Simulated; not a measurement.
# BaSb3F: from a guess to a relaxed structure, part 3 of 3

Aim: relax a trial structure of BaSb3F and see where it ends.

DFT PBE, scalar-relativistic, plane waves, PAW. The steps go on from the part before.

### Step 4. Full relaxation

The end of the coarse run is made exact in the group found at a tolerance of 0.06 Å and reduced to its primitive cell.

The input, input.yaml:

```yaml
crystal:
  lattice:
    - [6.3748218248, 0.0, 0.0]
    - [0.0, 6.3748218248, 0.0]
    - [0.0, 0.0, 6.3748218248]
  atoms:
    - { symbol: Ba, position: [0.0, 0.0, 0.0] }
    - { symbol: Sb, position: [0.5, 0.0, 0.0] }
    - { symbol: Sb, position: [0.0, 0.5, 0.0] }
    - { symbol: Sb, position: [0.0, 0.0, 0.5] }
    - { symbol: F, position: [0.5, 0.5, 0.5] }
basis:
  ecutwfc: 420
kpoints:
  mp_grid: { grid: [6, 6, 6] }
hamiltonian:
  xc: pbe
scf:
  occupations: { method: gaussian, width: 0.1 }
output:
  forces: true
  stress: true
  eigenvalues: true
  write_density: true
  write_potential: true
  elf: true
  volumetric_format: npy
relax:
  adjacent_minimum: "off"
  f_tol: 0.01
  max_steps: 80
  cell: { stress_tol: 0.05 }
```

Started as:

```sh
dft run input.yaml --threads 1 --pin off --max-ram 2560MiB --backend cpu --events-out ev --progress --plain --runs-dir out
```

Output, cut to the lines that bear on the results:

```text
Warning: RAYON_NUM_THREADS=1 ignored (pool sized by the plan → 1); use --threads N
[...]
Pseudopotentials: kind: paw
Pseudopotential: Ba, paw, valence charge 10, recommended cutoff 420 eV (normal), Ba.paw
Pseudopotential: Sb, paw, valence charge 15, recommended cutoff 420 eV (normal), Sb.paw
Pseudopotential: F, paw, valence charge 7, recommended cutoff 420 eV (normal), F.paw
Functional definition: PBE
[...]
Crystal: 5 atoms, lattice volume = 259.062 Å³
[...]
  F+E_penalty+E_count = -26204.69942086 eV   max|allowed force component| = 3.166e-29 eV/Å   (the final SCF, on the basis selected at the relaxed cell)
  cell:  # Å, volume = 259.0623 Å³
    - [6.3748218248, 0.0, 0.0]
    - [0.0, 6.3748218248, 0.0]
    - [0.0, 0.0, 6.3748218248]
  atoms:
    - { symbol: Ba, position: [0.0, 0.0, 0.0] }
    - { symbol: Sb, position: [0.5, 0.0, 0.0] }
    - { symbol: Sb, position: [0.0, 0.5, 0.0] }
    - { symbol: Sb, position: [0.0, 0.0, 0.5] }
    - { symbol: F, position: [0.5, 0.5, 0.5] }
```

Run time: 39 s. Hardware: 1 thread of Intel Xeon Platinum 8175M at 2.50GHz (Skylake/Cascade Lake), shared host; peak memory 0.6 GiB.

The steps of the relaxation:

```
step  energy from step 1 (eV/cell)  largest force component (eV/Å)  pressure (GPa)  volume (Å³)
   1                        0.0000                          0.0000           -0.03       259.06
   2                        0.0000                          0.0000           -0.03       259.06
```

Step 1 is the start. Step 2 repeats the geometry before it on a plane-wave basis chosen anew for that cell, so its energy need not be comparable with the rows above.

|  | before | after | change |
| --- | --- | --- | --- |
| a (Å) | 6.375 | 6.375 | 0.0 % |
| b (Å) | 6.375 | 6.375 | 0.0 % |
| c (Å) | 6.375 | 6.375 | 0.0 % |
| volume (Å³/atom) | 51.81 | 51.81 | 0.0 % |
| shortest distance (Å) | 3.187 | 3.187 | 0.0 % |
| space group (0.01 Å) | Pm-3m | Pm-3m | same |

The run keeps the 48 symmetry operations of the start, so it could not have lowered the symmetry.

Density in a lattice plane of the grid's cell (edges 6.37 and 6.37 Å, at 0.000 of the third edge), which holds Ba and Sb.

Ten even steps from '0' (0.00 e/Å³) to '9' (23.06 e/Å³):
```
000000000013531000000000
000000000000100000000000
000000000000000000000000
000000000000000000000000
000000000000000000000000
000000000000000000000000
000000000000000000000000
100000000000000000000000
531000000000000000000013
962000000000000000000026
531000000000000000000013
100000000000000000000000
000000000000000000000000
000000000000000000000000
000000000000000000000000
000000000000000000000000
000000000000000000000000
000000000000100000000000
000000000013531000000000
000000000026962000000000
```
Columns run along the first of these edges and rows up along the second, over one cell in 24 and 20 even steps from the bottom left corner. Atoms in the plane (fractional): Ba at (0.00, 0.00), Sb at (0.50, 0.00), Sb at (0.00, 0.50).

ELF in the same plane.

Ten even steps from '0' (0.00) to '9' (0.86):
```
138983366420002466338983
899962266532223566226999
998621257654445675212689
543210146765556764101234
332211124556565542111223
666654222233333222245666
555676421111111112467655
224466531000000013566442
002456641000000014665420
001345542000000024554310
002456641000000014665420
224466531000000013566442
555676421111111112467655
666654222233333222245666
332211124556565542111223
543210146765556764101234
998621257654445675212689
899962266532223566226999
138983366420002466338983
006984365310001356348960
```
Columns run along the first of these edges and rows up along the second, over one cell in 24 and 20 even steps from the bottom left corner. Atoms in the plane (fractional): Ba at (0.00, 0.00), Sb at (0.50, 0.00), Sb at (0.00, 0.50).

Both are smooth fields of the valence electrons: close to the nuclei they are not physical.

Outside the cores ELF peaks at 0.81 in the shell around F, 0.6 Å from F; 0.65 beside Sb, off the lines to its neighbours, 1.4 Å from Sb.

### Step 5. Summary of results

The summary covers parts 1 to 3. Changes of volume or cell count from the first structure of part 1.

```
                                                              quantity                                                                      value
                                symmetry at the end (tolerance 0.05 Å)                                                space group Pm-3m (No. 221)
                                                     conventional cell  a = 6.375 Å, b = 6.375 Å, c = 6.375 Å, α = 90.00°, β = 90.00°, γ = 90.00°
                                                                volume                                                              51.81 Å³/atom
energy over the elements (uncorrected; H, N, O, F and Cl as molecules)                                                              +0.78 eV/atom
                                                       gap on the mesh                                                               none (metal)
```

In words: The space group Pm-3m (No. 221) is kept, and the volume per atom grows by 199.7 % from the first guess. With a positive formation energy it can't be a ground state. No finished test with a distortion of lower symmetry is shown, so the end may be a saddle point. Spin-orbit coupling is left out for Sb.
